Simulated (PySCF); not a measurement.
# C₅H₈BF₃: runs on many settings, part 2 of 2

PySCF 2.14.0. Atoms count from 0.

### 5 Shielding tensors: revPBE/pcSseg-1

The job: settings as JSON, then the geometry in Å.

```
{"job": {"kind": "nmr", "xc": "revPBE", "basis": "pcSseg-1", "pop": false, "scf": {"aux": "def2-universal-jfit", "max_cycle": 58}}, "charge": 0, "multiplicity": 1}
C      0.044692    -2.325781     0.237606
C      0.146266    -0.882990     0.084586
C      1.420057     0.024483     0.633603
B      1.963397     1.182705    -0.566996
F      2.723054     0.795460    -1.737067
F      1.857249     2.615441    -0.363774
C     -1.030984    -0.002471    -0.683930
C     -1.947165     0.924006     0.369476
F     -0.339342     0.942994    -1.675708
H     -0.882717    -2.933568    -0.178434
H      0.878526    -2.953375     0.794907
H      1.079260     0.605859     1.628985
H      2.316896    -0.712772     0.934787
H     -1.733813    -0.716775    -1.354682
H     -1.248647     1.722421     0.920863
H     -2.792998     1.513556    -0.236377
H     -2.461428     0.214040     1.181257
```

Level: GIAO revPBE/pcSseg-1 NMR shielding, non-relativistic, gas phase.

Standard output:

```text
final grid: 145040 points
cycle   1  E = -519.3785777992  dE = -2.660e-01  |g| = 8.935e-01  |ddm| = 3.354e+00
cycle   2  E = -518.7572996117  dE =  6.213e-01  |g| = 2.108e+00  |ddm| = 1.764e+00
cycle   3  E = -519.5071698674  dE = -7.499e-01  |g| = 2.381e-01  |ddm| = 1.319e+00
cycle   4  E = -519.5185201765  dE = -1.135e-02  |g| = 1.334e-01  |ddm| = 2.975e-01
cycle   5  E = -519.5222093215  dE = -3.689e-03  |g| = 6.938e-02  |ddm| = 1.344e-01
cycle   6  E = -519.5234143314  dE = -1.205e-03  |g| = 1.337e-02  |ddm| = 5.386e-02
cycle   7  E = -519.5234485360  dE = -3.420e-05  |g| = 6.081e-03  |ddm| = 1.250e-02
cycle   8  E = -519.5234545160  dE = -5.980e-06  |g| = 1.353e-03  |ddm| = 4.454e-03
cycle   9  E = -519.5234548112  dE = -2.952e-07  |g| = 5.110e-04  |ddm| = 1.295e-03
cycle  10  E = -519.5234548738  dE = -6.261e-08  |g| = 1.287e-04  |ddm| = 5.444e-04
cycle  11  E = -519.5234548778  dE = -3.986e-09  |g| = 4.827e-05  |ddm| = 1.479e-04
cycle  12  E = -519.5234548783  dE = -5.108e-10  |g| = 9.715e-06  |ddm| = 4.332e-05
converged SCF energy = -519.5234548783

GIAO shielding tensors (ppm)
atom      isotropic    diamagn.    paramagn.     s11        s22        s33       span
  0 C       37.853     253.188    -215.335    -67.014     56.174    124.400    191.413
  1 C       -7.049     259.089    -266.138   -114.796     -1.490     95.138    209.934
  2 C      130.120     252.139    -122.019    116.436    127.803    146.121     29.684
  3 B       62.633     192.505    -129.872     44.392     67.017     76.490     32.098
  4 F      186.849     468.600    -281.751    -10.859    276.146    295.260    306.119
  5 F      182.109     468.725    -286.616    -13.369    277.573    282.123    295.492
  6 C       38.954     245.270    -206.316      3.522     23.234     90.108     86.586
  7 C      128.274     248.792    -120.519    103.899    125.282    155.641     51.742
  8 F      258.465     475.739    -217.274    188.752    244.532    342.110    153.358
  9 H       23.938      28.586      -4.648     20.910     23.124     27.780      6.871
 10 H       23.936      28.180      -4.244     21.106     23.001     27.700      6.593
 11 H       26.568      29.401      -2.833     24.408     25.256     30.040      5.632
 12 H       26.843      27.936      -1.093     24.366     25.986     30.177      5.812
 13 H       23.628      28.835      -5.207     22.313     22.932     25.640      3.327
 14 H       26.765      29.156      -2.391     23.731     27.318     29.247      5.516
 15 H       26.840      26.015       0.826     24.297     24.780     31.444      7.148
 16 H       27.556      27.740      -0.184     24.791     25.992     31.884      7.093
```

It took 33 s on 1 thread of Intel Xeon Platinum 8488C, shared host; peak memory 0.64 GiB.

All coordinates were scaled by 1.1, so these values belong to a distorted geometry and are kept out of the summary. Its HOMO lies at -6.46 eV, against -10.13 eV in step 3 (wB97X/pcSseg-1), a different level, so the two don't compare directly.

### 6 Shielding tensors: HF/pcSseg-0

The job: settings as JSON, then the geometry in Å.

```
{"job": {"kind": "nmr", "xc": "HF", "basis": "pcSseg-0", "pop": false}, "charge": 0, "multiplicity": 1}
C      0.040629    -2.114346     0.216005
C      0.132969    -0.802718     0.076896
C      1.290961     0.022257     0.576003
B      1.784906     1.075186    -0.515451
F      2.475504     0.723145    -1.579152
F      1.688408     2.377674    -0.330704
C     -0.937258    -0.002246    -0.621755
C     -1.770150     0.840005     0.335887
F     -0.308493     0.857267    -1.523371
H     -0.802470    -2.666880    -0.162213
H      0.798660    -2.684886     0.722643
H      0.981145     0.550781     1.480895
H      2.106269    -0.647975     0.849806
H     -1.576194    -0.651614    -1.231529
H     -1.135134     1.565837     0.837148
H     -2.539089     1.375960    -0.214888
H     -2.237662     0.194582     1.073870
```

Level: GIAO HF/pcSseg-0 NMR shielding, non-relativistic, gas phase.

Standard output:

```text
final grid: 145040 points
cycle   1  E = -515.7069850194  dE =  1.653e+00  |g| = 7.493e-01  |ddm| = 3.911e+00
cycle   2  E = -515.8304189664  dE = -1.234e-01  |g| = 4.121e-01  |ddm| = 1.259e+00
cycle   3  E = -515.8591817815  dE = -2.876e-02  |g| = 6.781e-02  |ddm| = 3.931e-01
cycle   4  E = -515.8607766537  dE = -1.595e-03  |g| = 1.576e-02  |ddm| = 1.397e-01
cycle   5  E = -515.8608494094  dE = -7.276e-05  |g| = 4.166e-03  |ddm| = 2.655e-02
cycle   6  E = -515.8608565423  dE = -7.133e-06  |g| = 1.526e-03  |ddm| = 8.946e-03
cycle   7  E = -515.8608573814  dE = -8.391e-07  |g| = 3.993e-04  |ddm| = 3.528e-03
cycle   8  E = -515.8608574678  dE = -8.639e-08  |g| = 1.166e-04  |ddm| = 1.055e-03
cycle   9  E = -515.8608574762  dE = -8.384e-09  |g| = 3.341e-05  |ddm| = 3.698e-04
cycle  10  E = -515.8608574769  dE = -7.640e-10  |g| = 1.404e-05  |ddm| = 9.814e-05
converged SCF energy = -515.8608574769

GIAO shielding tensors (ppm)
atom      isotropic    diamagn.    paramagn.     s11        s22        s33       span
  0 C       67.766     255.237    -187.470    -60.112     97.057    166.355    226.467
  1 C       44.061     267.194    -223.133    -99.126     60.953    170.356    269.482
  2 C      184.881     255.293     -70.412    175.988    180.060    198.596     22.608
  3 B       90.917     181.128     -90.211     59.891    103.471    109.388     49.497
  4 F      296.508     474.258    -177.750    132.182    340.569    416.774    284.592
  5 F      288.243     473.962    -185.719    122.988    337.861    403.881    280.893
  6 C      108.817     242.040    -133.223     76.963     92.517    156.970     80.007
  7 C      177.780     245.993     -68.213    151.946    181.055    200.340     48.393
  8 F      444.181     475.401     -31.220    405.286    448.683    478.573     73.287
  9 H       28.300      31.887      -3.586     24.585     27.075     33.241      8.656
 10 H       28.273      31.678      -3.404     24.776     26.779     33.266      8.490
 11 H       32.129      32.031       0.098     28.407     30.051     37.930      9.523
 12 H       32.247      32.849      -0.601     27.623     30.867     38.252     10.628
 13 H       28.570      32.452      -3.882     25.996     27.520     32.194      6.198
 14 H       31.742      29.368       2.374     26.999     32.312     35.914      8.915
 15 H       31.743      30.147       1.596     27.371     28.891     38.967     11.597
 16 H       32.936      30.193       2.743     28.452     30.851     39.505     11.054
```

Run time: 3.8 s. Hardware: 1 thread of Intel Xeon Platinum 8488C, shared host; peak memory 0.56 GiB.

In short: δ C1 158.4, C0 134.7, C6 93.6, C7 24.7, H10 5.70, H9 5.67 ppm.

### 7 Side by side: NMR shifts

Shifts (ppm) of some atoms, chosen among heavy atoms and hydrogens apart, means over like atoms, with basis size and wall time:

| run | C1 | C0 | C6 | H10 | H9 | F4 | F8 | functions | time |
| --- | --- | --- | --- | --- | --- | --- | --- | --- | --- |
| wB97X/pcSseg-1 | 156.4 | 119.6 | 97.0 | 5.24 | 5.24 | -68.9 | -175.2 | 193 | 41 s |
| HF/pcSseg-0 | 158.4 | 134.7 | 93.6 | 5.70 | 5.67 | -31.1 | -183.0 | 97 | 3.8 s |

### 8 Summary of results

This closing draws on all 2 parts.

| quantity | value |
| --- | --- |
| largest coupling of the table (PBE/MINI) | ²J(F,F) F4–F5, -454.7 Hz |
| ¹³C shifts against TMS (wB97X/pcSseg-1) | 156.4, 119.6, 97.0, 23.7, 18.4 ppm |
| ¹H shifts against TMS (wB97X/pcSseg-1, means over atoms taken as alike) | 5.24, 5.24, 5.21, 1.92, 1.71, 1.50 ppm |
| ¹¹B shifts against BF3·OEt2 (wB97X/pcSseg-1) | 24.5 ppm |
| ¹⁹F shifts against CFCl3 (wB97X/pcSseg-1, means over atoms taken as alike) | -68.9, -175.2 ppm |
| lowest singlet (wB97X-D/LANL2DZ) | 7.74 eV (160 nm), f = 0.249 |
| brightest single state of those computed | state 3, 8.26 eV, f = 0.339 |
| lowest triplet | 4.57 eV |
| range of the shift of F4 | -68.9 to -31.1 ppm |
| property runs in this session | 5, of which 0 failed and 2 gave unsound results |

In words: Single values in the summary come from the first run of each kind that ended normally (PBE/MINI; wB97X/pcSseg-1; wB97X-D/LANL2DZ), which need not be the best level. A minimal basis gives no usable values, so read them as a test of settings alone. Of the pairs tabulated at PBE/MINI, F4–F5 couples most strongly (-454.7 Hz; Fermi contact 27.7 Hz). Couplings across rotatable bonds belong to this one conformer; where others are populated, the observed values are averages. Density functionals describe couplings to fluorine poorly, F–F couplings above all, so those rows are rough. C1 (fully substituted alkene carbon) lies farthest downfield among carbon, at 156.4 ppm; an sp2 carbon of a C=C bond. At wB97X/pcSseg-1: The widest tensor belongs to F4, F5: span 261 ppm, with a paramagnetic part of -208 ppm. The lowest singlet, at 7.74 eV, is HOMO→LUMO 0.58, HOMO→LUMO+1 0.33 and is bright; of the 3 states computed, the strongest absorption comes from state 3 at 8.26 eV (the last computed, so partners may be missing). The lowest triplet lies 3.17 eV below the lowest singlet. The basis of wB97X-D/LANL2DZ has no diffuse functions, so Rydberg states are missing and the high states are unreliable. Among the atoms with a shift in every run: Across the 2 runs the shift of F4 (with its like atoms) moves most, between -68.9 (wB97X/pcSseg-1) and -31.1 ppm (HF/pcSseg-0). Couplings from bases without tight functions are rough.
